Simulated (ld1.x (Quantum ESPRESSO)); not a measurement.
**Pseudopotential generation for bismuth: TM, PBE**

Task: generate the file, and judge it by its errors in other configurations, its logarithmic derivatives, its ghosts and its cutoff.

Program: ld1.x (Quantum ESPRESSO) 7.5. Reference atom: PBE, scalar-relativistic, spherical and spin-unpolarised. All values are calculated.

## 1. The atom and the settings

Typed settings, in words:

```
element                 : bismuth (Bi, Z = 83)
type                    : norm-conserving Troullier–Martins (Kleinman–Bylander form)
frozen core             : [Xe] 4f14 5d10
valence charge          : 5
reference configuration : 6s2 6p2.5 (charge +0.5)
partial waves           : 6s (bound): rc 1.70 bohr; 6p (bound): rc 2.60 bohr; 6d channel at 0.35 Ry: rc 2.30 bohr
local potential         : all-electron potential smoothed inside 2.20 bohr (lloc = -2)
core correction         : Bessel-smoothed model core inside 1.25 bohr
```

An earlier all-electron run gives the scale for the radii.

All-electron outer shells of the reference configuration (PBE, scalar-relativistic, ld1.x):

```csv
shell,level (eV),outermost node (bohr),outermost maximum (bohr)
5d,-30.95,0.51,1.03
6s,-18.15,0.98,1.86
6p,-7.87,1.14,2.41
6d,-1.00,1.59,5.58
```

## 2. The generation run

Bi.in

```
 &input
   title='Bi', zed=83., rel=1, dft='PBE', iswitch=3,
   config='[Xe] 4f14 5d10 6s2 6p2.5 6d-2',
   nld=3, rlderiv=2.85, eminld=-3.0, emaxld=5.0, deld=0.02
 /
 &inputp
   pseudotype=2, tm=.true., lloc=-2, rcloc=2.20,
   nlcc=.true., new_core_ps=.true., rcore=1.25,
   file_pseudopw='Bi.UPF', file_wfcaegen='ae.wfc', file_wfcncgen='nc.wfc', file_beta='beta', file_chi='chi'
 /
3
6S  1  0   2.00   0.00  1.70  1.70  0.0
6P  2  1   2.50   0.00  2.60  2.60  0.0
6D  3  2  -2.00   0.35  2.30  2.30  0.0
 &test
   configts(1)='6s2 6p2.5'
 /
```

Launch:

```sh
$ ld1.x < Bi.in > Bi.out
```

What the program wrote to Bi.out (without the banner and most projector matrices):

```text
     Program LD1 v.7.5
     --------------------------- All-electron run ----------------------------

     Bi
     scalar relativistic calculation

     atomic number is 83.00
     dft =PBE   lsd =0 sic =0 latt =0  beta=0.20 tr2=1.0E-14
     Exchange-correlation= PBE
                           (   1   4   3   4   0   0   0)
     mesh =1283 r(mesh) = 100.09897 a.u. xmin = -7.00 dx = 0.01250
     1 Ry =  13.60569312 eV, c = 137.03599908

     n l     nl                  e(Ry)          e(Ha)          e(eV)
     1 0     1S 1( 2.00)     -6665.7943     -3332.8971    -90692.7514
     2 0     2S 1( 2.00)     -1197.8747      -598.9374    -16297.9162
     2 1     2P 1( 6.00)     -1024.4492      -512.2246    -13938.3418
     3 0     3S 1( 2.00)      -289.3703      -144.6852     -3937.0838
     3 1     3P 1( 6.00)      -239.8383      -119.9191     -3263.1658
     4 0     4S 1( 2.00)       -66.6408       -33.3204      -906.6948
     4 1     4P 1( 6.00)       -50.4166       -25.2083      -685.9523
     3 2     3D 1(10.00)      -190.1698       -95.0849     -2587.3913
     5 0     5S 1( 2.00)       -11.8828        -5.9414      -161.6740
     5 1     5P 1( 6.00)        -7.3309        -3.6655       -99.7425
     4 2     4D 1(10.00)       -31.8947       -15.9474      -433.9500
     4 3     4F 1(14.00)       -11.5012        -5.7506      -156.4823
     5 2     5D 1(10.00)        -2.2751        -1.1376       -30.9549
     6 0     6S 1( 2.00)        -1.3338        -0.6669       -18.1471
     6 1     6P 1( 2.50)        -0.5786        -0.2893        -7.8724

     final scf error:  9.7E-15 reached in  23 iterations

     Etot =  -43061.323869 Ry,  -21530.661935 Ha, -585879.158034 eV

     Ekin =   48864.421952 Ry,   24432.210976 Ha,  664834.329707 eV
     Encl = -107638.076013 Ry,  -53819.038006 Ha,-1464490.630582 eV
     Eh   =   16501.220726 Ry,    8250.610363 Ha,  224510.545353 eV
     Exc  =    -788.890534 Ry,    -394.445267 Ha,  -10733.402512 eV

     normalization and overlap integrals

     s(1S/1S) =  1.000000  <r> =   0.0158  <r2> =    0.0003  r(max) =   0.0096
     s(2S/2S) =  1.000000  <r> =   0.0665  <r2> =    0.0052  r(max) =   0.0561
     s(2P/2P) =  1.000000  <r> =   0.0605  <r2> =    0.0045  r(max) =   0.0471
     s(3S/3S) =  1.000000  <r> =   0.1716  <r2> =    0.0337  r(max) =   0.1582
     s(3P/3P) =  1.000000  <r> =   0.1737  <r2> =    0.0350  r(max) =   0.1582
     s(4S/4S) =  1.000000  <r> =   0.3770  <r2> =    0.1603  r(max) =   0.3565
     s(4P/4P) =  1.000000  <r> =   0.4026  <r2> =    0.1841  r(max) =   0.3748
     s(3D/3D) =  1.000000  <r> =   0.1575  <r2> =    0.0290  r(max) =   0.1295
     s(5S/5S) =  1.000000  <r> =   0.8309  <r2> =    0.7730  r(max) =   0.7739
     s(5P/5P) =  1.000000  <r> =   0.9481  <r2> =    1.0129  r(max) =   0.8553
     s(4D/4D) =  1.000000  <r> =   0.4225  <r2> =    0.2059  r(max) =   0.3795
     s(4F/4F) =  1.000000  <r> =   0.4410  <r2> =    0.2321  r(max) =   0.3434
     s(5D/5D) =  1.000000  <r> =   1.2332  <r2> =    1.7607  r(max) =   1.0316
     s(6S/6S) =  1.000000  <r> =   2.1485  <r2> =    5.2147  r(max) =   1.8564
     s(6P/6P) =  1.000000  <r> =   2.9163  <r2> =    9.7559  r(max) =   2.4137

     ------------------------ End of All-electron run ------------------------

     --------------------- Generating NC pseudopotential ---------------------

      Generating local potential from pseudized AE potential:
      Matching radius rcloc =   2.2000
      Enforcing V''(0)=0 (lloc=-2)

      Local pseudo, rcloc= 2.184 Estimated cut-off energy=     6.75 Ry

      Computing core charge for nlcc:

       r > 1.26 : true rho core
      Core charge pseudized with two Bessel functions
      Integrated core pseudo-charge :  27.14

      Wfc   6S  rcut= 1.701  Using Troullier-Martins method

      Wfc   6P  rcut= 2.602  Using Troullier-Martins method

      Wfc   6D  rcut= 2.296  Using Troullier-Martins method

     ------------------- End of pseudopotential generation -------------------

     [... the all-electron block is printed once more ...]


     Computing logarithmic derivative in   2.85745
     Computing logarithmic derivative in   2.85745
     Computing the partial wave expansion
     R is outside the sphere for l=    0 j= 0.00
     R is outside the sphere for l=    1 j= 0.00
     R is outside the sphere for l=    2 j= 0.00

     ---------------------- Testing the pseudopotential ----------------------

     Bi
     scalar relativistic calculation

     atomic number is 83.00   valence charge is  5.00
     dft =PBE   lsd =0 sic =0 latt =0  beta=0.20 tr2=1.0E-14
     mesh =1283 r(mesh) = 100.09897 xmin = -7.00 dx = 0.01250

     n l     nl             e AE (Ry)        e PS (Ry)    De AE-PS (Ry)
     1 0     6S   1( 2.00)       -1.33379       -1.33379        0.00000
     2 1     6P   1( 2.50)       -0.57861       -0.57861        0.00000

     eps = 1.2E-16  iter =  4

     Etot =  -43061.323869 Ry,  -21530.661935 Ha, -585879.158034 eV
     Etotps =   -70.516034 Ry,     -35.258017 Ha,    -959.419513 eV

     Ekin =       2.970849 Ry,       1.485425 Ha,      40.420466 eV
     Encl =     -19.128813 Ry,      -9.564406 Ha,    -260.260757 eV
     Ehrt =       7.097823 Ry,       3.548911 Ha,      96.570800 eV
     Ecxc =     -63.075358 Ry,     -31.537679 Ha,    -858.183969 eV
     (Ecc =     -59.693452 Ry,     -29.846726 Ha,    -812.170790 eV)
     Epseu=       1.619465 Ry,       0.809733 Ha,      22.033947 eV

     ---------------------- End of pseudopotential test ----------------------
```

It took 1.5 s on 1 thread of Neoverse-V1, shared host. (Generation and the later configuration tests together.)

Partial waves on a coarse radial grid (AE all-electron, PS pseudo):

| r (bohr) | 6p AE | 6p PS | 6s AE | 6s PS |
| --- | --- | --- | --- | --- |
| 0.130 | -0.1319 | 0.0027 | -0.1872 | 0.0284 |
| 0.260 | 0.1505 | 0.0107 | 0.2346 | 0.0579 |
| 0.390 | 0.1270 | 0.0244 | 0.1089 | 0.0897 |
| 0.520 | -0.1030 | 0.0440 | -0.2480 | 0.1253 |
| 0.650 | -0.2661 | 0.0699 | -0.4041 | 0.1666 |
| 0.780 | -0.2993 | 0.1026 | -0.3334 | 0.2160 |
| 0.910 | -0.2325 | 0.1425 | -0.1345 | 0.2769 |
| 1.040 | -0.1107 | 0.1898 | 0.1027 | 0.3522 |
| 1.170 | 0.0303 | 0.2440 | 0.3237 | 0.4428 |
| 1.300 | 0.1686 | 0.3042 | 0.5038 | 0.5444 |
| 1.430 | 0.2926 | 0.3681 | 0.6368 | 0.6445 |
| 1.560 | 0.3974 | 0.4328 | 0.7252 | 0.7256 |
| 1.690 | 0.4820 | 0.4944 | 0.7756 | 0.7756 |
| 1.820 | 0.5474 | 0.5492 | 0.7956 | 0.7956 |
| 1.950 | 0.5955 | 0.5941 | 0.7925 | 0.7925 |
| 2.080 | 0.6284 | 0.6270 | 0.7721 | 0.7721 |
| 2.210 | 0.6484 | 0.6479 | 0.7397 | 0.7397 |
| 2.340 | 0.6577 | 0.6576 | 0.6993 | 0.6993 |
| 2.470 | 0.6582 | 0.6582 | 0.6540 | 0.6540 |
| 2.600 | 0.6515 | 0.6515 | 0.6063 | 0.6063 |
| 2.730 | 0.6390 | 0.6390 | 0.5580 | 0.5580 |
| 2.860 | 0.6221 | 0.6221 | 0.5103 | 0.5103 |
| 2.990 | 0.6017 | 0.6017 | 0.4642 | 0.4642 |
| 3.120 | 0.5789 | 0.5789 | 0.4204 | 0.4204 |
| 3.250 | 0.5543 | 0.5543 | 0.3791 | 0.3791 |
| 3.380 | 0.5286 | 0.5286 | 0.3407 | 0.3407 |

## 3. Testing the new file in other configurations

Bi.test.in

```
 &input
   title='Bi', zed=83., rel=1, dft='PBE', iswitch=2,
   config='[Xe] 4f14 5d10 6s2 6p2.5 6d-2'
 /
 &test
   file_pseudo='Bi.UPF', nconf=8,
   configts(1)='6s2 6p2.5',
   configts(2)='6s2 6p3',
   configts(3)='6s2 6p2',
   configts(4)='6s2 6p1',
   configts(5)='6s1 6p0',
   configts(6)='6s1 6p4',
   configts(7)='6s1 6p3',
   configts(8)='6s0 6p5'
 /
```

Launch:

```sh
$ ld1.x < Bi.test.in > Bi.test.out
```

Bi.test.out, the pseudopotential blocks:

```text
     ---------------------- Testing the pseudopotential ----------------------

     Bi
     scalar relativistic calculation

     atomic number is 83.00   valence charge is  5.00
     dft =PBE   lsd =0 sic =0 latt =0  beta=0.20 tr2=1.0E-14
     mesh =1283 r(mesh) = 100.09897 xmin = -7.00 dx = 0.01250

     n l     nl             e AE (Ry)        e PS (Ry)    De AE-PS (Ry)
     1 0     6S   1( 2.00)       -1.33379       -1.33379        0.00000
     2 1     6P   1( 2.50)       -0.57861       -0.57861        0.00000

     eps = 4.6E-17  iter =  4

     Etot =  -43061.323869 Ry,  -21530.661935 Ha, -585879.158035 eV
     Etotps =   -70.516034 Ry,     -35.258017 Ha,    -959.419513 eV

     Ekin =       2.970849 Ry,       1.485425 Ha,      40.420466 eV
     Encl =     -19.128813 Ry,      -9.564406 Ha,    -260.260758 eV
     Ehrt =       7.097823 Ry,       3.548911 Ha,      96.570800 eV
     Ecxc =     -63.075358 Ry,     -31.537679 Ha,    -858.183969 eV
     (Ecc =     -59.693452 Ry,     -29.846726 Ha,    -812.170790 eV)
     Epseu=       1.619465 Ry,       0.809733 Ha,      22.033947 eV

     ---------------------- End of pseudopotential test ----------------------

     ---------------------- Testing the pseudopotential ----------------------

     Bi
     [...]
     n l     nl             e AE (Ry)        e PS (Ry)    De AE-PS (Ry)
     1 0     6S   1( 2.00)       -1.06401       -1.06328       -0.00074
     2 1     6P   1( 3.00)       -0.33594       -0.33569       -0.00025

     eps = 1.3E-15  iter =  7

     Etot =  -43061.551493 Ry,  -21530.775746 Ha, -585882.255013 eV
     Etotps =   -70.743684 Ry,     -35.371842 Ha,    -962.516857 eV
     dEtot_ae =      -0.227624 Ry
     dEtot_ps =      -0.227651 Ry,   Delta E=       0.000027 Ry

     [...]
     ---------------------- End of pseudopotential test ----------------------

     ---------------------- Testing the pseudopotential ----------------------

     Bi
     [...]
     n l     nl             e AE (Ry)        e PS (Ry)    De AE-PS (Ry)
     1 0     6S   1( 2.00)       -1.62502       -1.62673        0.00171
     2 1     6P   1( 2.00)       -0.84073       -0.84166        0.00092

     eps = 1.7E-16  iter =  7

     Etot =  -43060.969920 Ry,  -21530.484960 Ha, -585874.342311 eV
     Etotps =   -70.161728 Ry,     -35.080864 Ha,    -954.598935 eV
     dEtot_ae =       0.353949 Ry
     dEtot_ps =       0.354306 Ry,   Delta E=      -0.000357 Ry

     [...]
     ---------------------- End of pseudopotential test ----------------------

     ---------------------- Testing the pseudopotential ----------------------

     Bi
     [...]
     n l     nl             e AE (Ry)        e PS (Ry)    De AE-PS (Ry)
     1 0     6S   1( 2.00)       -2.25679       -2.26608        0.00929  !
     2 1     6P   1( 1.00)       -1.41074       -1.41686        0.00611  !

     eps = 6.2E-17  iter =  7

     Etot =  -43059.849300 Ry,  -21529.924650 Ha, -585859.095501 eV
     Etotps =   -69.037496 Ry,     -34.518748 Ha,    -939.302985 eV
     dEtot_ae =       1.474569 Ry
     dEtot_ps =       1.478538 Ry,   Delta E=      -0.003969 Ry

     [...]
     ---------------------- End of pseudopotential test ----------------------

     ---------------------- Testing the pseudopotential ----------------------

     Bi
     [...]
     n l     nl             e AE (Ry)        e PS (Ry)    De AE-PS (Ry)
     1 0     6S   1( 1.00)       -3.74284       -3.80073        0.05789  !
     2 1     6P   1( 0.00)       -2.75312       -2.79739        0.04427  !

     eps = 8.7E-16  iter =  5

     Etot =  -43054.796417 Ry,  -21527.398209 Ha, -585790.347524 eV
     Etotps =   -63.930646 Ry,     -31.965323 Ha,    -869.820746 eV
     dEtot_ae =       6.527452 Ry
     dEtot_ps =       6.585388 Ry,   Delta E=      -0.057936 Ry

     [...]
     ---------------------- End of pseudopotential test ----------------------

     ---------------------- Testing the pseudopotential ----------------------

     Bi
     [...]
     n l     nl             e AE (Ry)        e PS (Ry)    De AE-PS (Ry)
     1 0     6S   1( 1.00)       -1.13925       -1.14372        0.00447
     2 1     6P   1( 4.00)       -0.38533       -0.38577        0.00045

     eps = 1.6E-15  iter =  8

     Etot =  -43060.810449 Ry,  -21530.405225 Ha, -585872.172598 eV
     Etotps =   -70.000706 Ry,     -35.000353 Ha,    -952.408118 eV
     dEtot_ae =       0.513420 Ry
     dEtot_ps =       0.515328 Ry,   Delta E=      -0.001908 Ry

     [...]
     ---------------------- End of pseudopotential test ----------------------

     ---------------------- Testing the pseudopotential ----------------------

     Bi
     [...]
     n l     nl             e AE (Ry)        e PS (Ry)    De AE-PS (Ry)
     1 0     6S   1( 1.00)       -1.70451       -1.71245        0.00794  !
     2 1     6P   1( 3.00)       -0.89849       -0.90119        0.00270

     eps = 6.1E-16  iter =  8

     Etot =  -43060.174780 Ry,  -21530.087390 Ha, -585863.523873 eV
     Etotps =   -69.363414 Ry,     -34.681707 Ha,    -943.737330 eV
     dEtot_ae =       1.149090 Ry
     dEtot_ps =       1.152619 Ry,   Delta E=      -0.003530 Ry

     [...]
     ---------------------- End of pseudopotential test ----------------------

     ---------------------- Testing the pseudopotential ----------------------

     Bi
     [...]
     n l     nl             e AE (Ry)        e PS (Ry)    De AE-PS (Ry)
     1 0     6S   1( 0.00)       -1.20873       -1.21838        0.00965  !
     2 1     6P   1( 5.00)       -0.43113       -0.43229        0.00116

     eps = 5.6E-15  iter = 10

     Etot =  -43060.044661 Ry,  -21530.022330 Ha, -585861.753514 eV
     Etotps =   -69.228523 Ry,     -34.614261 Ha,    -941.902033 eV
     dEtot_ae =       1.279209 Ry
     dEtot_ps =       1.287511 Ry,   Delta E=      -0.008302 Ry

     [...]
     ---------------------- End of pseudopotential test ----------------------
```

The tests as a table, with energies relative to 6s2 6p2.5.

| valence configuration | charge | ΔE all-electron (eV) | error AE − PS (meV) |
| --- | --- | --- | --- |
| 6s2 6p3 | 0 | -3.097 | +0.4 |
| 6s2 6p2 | +1 | 4.816 | -4.9 |
| 6s2 6p1 | +2 | 20.063 | -54 |
| 6s1 6p0 | +4 | 88.811 | -788 |
| 6s1 6p4 | 0 | 6.985 | -26 |
| 6s1 6p3 | +1 | 15.634 | -48 |
| 6s0 6p5 | 0 | 17.405 | -113 |

## 4. Logarithmic derivatives

Taken from the files of the generation run. The phase is arctan(r·u′/u) with u = r·R, unwrapped, with energies in Ry. A pole is an energy at which the radial function vanishes at the test radius. The pseudo phase is shifted by a multiple of π to meet the all-electron one at the reference energy. Levels narrower than the energy grid can be missing from the poles. The last column is the largest difference on the grid between −1 and +1 Ry.

| channel | radius (bohr) | reference (Ry) | poles AE | poles PS | window around the reference with phases within 0.05 rad (Ry) | largest difference near zero (rad) |
| --- | --- | --- | --- | --- | --- | --- |
| s | 2.86 | -1.33 | -0.63 | -0.64, 3.37 | below 1.1 | 0.025 |
| p | 2.86 | -0.58 | 0.87 | 0.80, 4.70 | below 1.8 | 0.012 |
| d | 2.86 | 0.35 | -2.22, 3.27 | 2.09 | -1.8 to 0.7 | 0.082 |

Phases (rad) along the scan:

| E (Ry) | d AE | d PS | s AE | s PS |
| --- | --- | --- | --- | --- |
| -3.00 | 1.335 | -1.778 | 1.275 | 1.274 |
| -2.52 | 1.233 | -1.796 | 1.190 | 1.189 |
| -2.04 | -1.728 | -1.819 | 0.955 | 0.953 |
| -1.56 | -1.813 | -1.851 | -0.411 | -0.413 |
| -1.08 | -1.871 | -1.897 | -1.389 | -1.389 |
| -0.60 | -1.951 | -1.970 | -1.579 | -1.581 |
| -0.12 | -2.097 | -2.107 | -1.669 | -1.674 |
| 0.36 | -2.453 | -2.453 | -1.740 | -1.750 |
| 0.84 | -3.421 | -3.503 | -1.817 | -1.842 |
| 1.32 | -4.198 | -4.331 | -1.930 | -2.008 |
| 1.80 | -4.466 | -4.611 | -2.155 | -2.541 |
| 2.28 | -4.588 | -4.770 | -2.789 | -3.993 |
| 2.76 | -4.659 | -4.936 | -3.857 | -4.492 |
| 3.24 | -4.710 | -5.277 | -4.303 | -4.674 |
| 3.72 | -4.751 | -6.478 | -4.472 | -4.830 |
| 4.20 | -4.791 | -7.340 | -4.559 | -5.220 |
| 4.68 | -4.834 | -7.569 | -4.613 | -7.138 |

## 5. Cutoff and ghost test in a Bessel basis

This step uses the generator's waves and projectors in a separate script. Basis: spherical Bessel functions vanishing at 20 bohr, q² up to the cutoff; potential fixed at the reference.

All-electron valence levels (Ry): 6s -1.3338, 6p -0.5786. The lowest levels of each channel (Ry) by cutoff; the last column sums, over occupied levels, occupation times the distance from the level at 400 Ry. A positive value at high cutoff is not a bound level.

| cutoff (Ry) | s #1 | p #1 | d #1 | f #1 | Σ f·Δε (mRy) |
| --- | --- | --- | --- | --- | --- |
| 8 | -1.2949 | -0.5707 | -2.3286 | 0.0289 | 97.5 |
| 12 | -1.3132 | -0.5774 | -2.5301 | 0.0289 | 44.3 |
| 18 | -1.3179 | -0.5781 | -7.1463 | 0.0289 | 33.1 |
| 25 | -1.3276 | -0.5785 | -16.5315 | 0.0289 | 12.6 |
| 30 | -1.3309 | -0.5786 | -22.4712 | 0.0289 | 5.7 |
| 35 | -1.3314 | -0.5786 | -26.3453 | 0.0289 | 4.9 |
| 45 | -1.3321 | -0.5786 | -30.2058 | 0.0289 | 3.4 |
| 55 | -1.3333 | -0.5786 | -32.6258 | 0.0289 | 0.9 |
| 70 | -1.3335 | -0.5786 | -33.6096 | 0.0289 | 0.6 |
| 400 | -1.3338 | -0.5786 | -33.6578 | 0.0289 | 0.0 |

The sum stays within 10 mRy from 30 Ry and within 1 mRy from 55 Ry. The sum leaves out empty levels, which can need more. Ghost test: ghost state, bound below the all-electron valence or empty levels of the same l: d at -457.9 eV.

## 6. Results

```
                                                quantity                  value
               cutoffs for 10 and 1 mRy, occupied levels        30 Ry and 55 Ry
                                            bound ghosts        d at -457.94 eV
                            largest test error (AE − PS)  -788 meV, for 6s1 6p0
largest phase difference near zero energy, channels read              0.082 rad
```

What this shows: A bound ghost (d) makes it unfit for use: electrons can fall into a state that the atom doesn't have. The worst unpolarised test, 6s1 6p0, is off by 788 meV on 88.8 eV; by total energies transferability rates as poor. That test lies far up in energy; among those under 40 eV, nearer to bonding, the largest error is 113 meV. The potential is soft on the atom at that tolerance: the looser tolerance needs 30 Ry. The slowest occupied level is 6s: taken alone it needs 50 Ry to come within 1 mRy, against 15 Ry for 6p. Near zero energy the largest phase difference among the channels read is 0.08 rad, in the d channel. All of this concerns the isolated atom, not yet a solid.
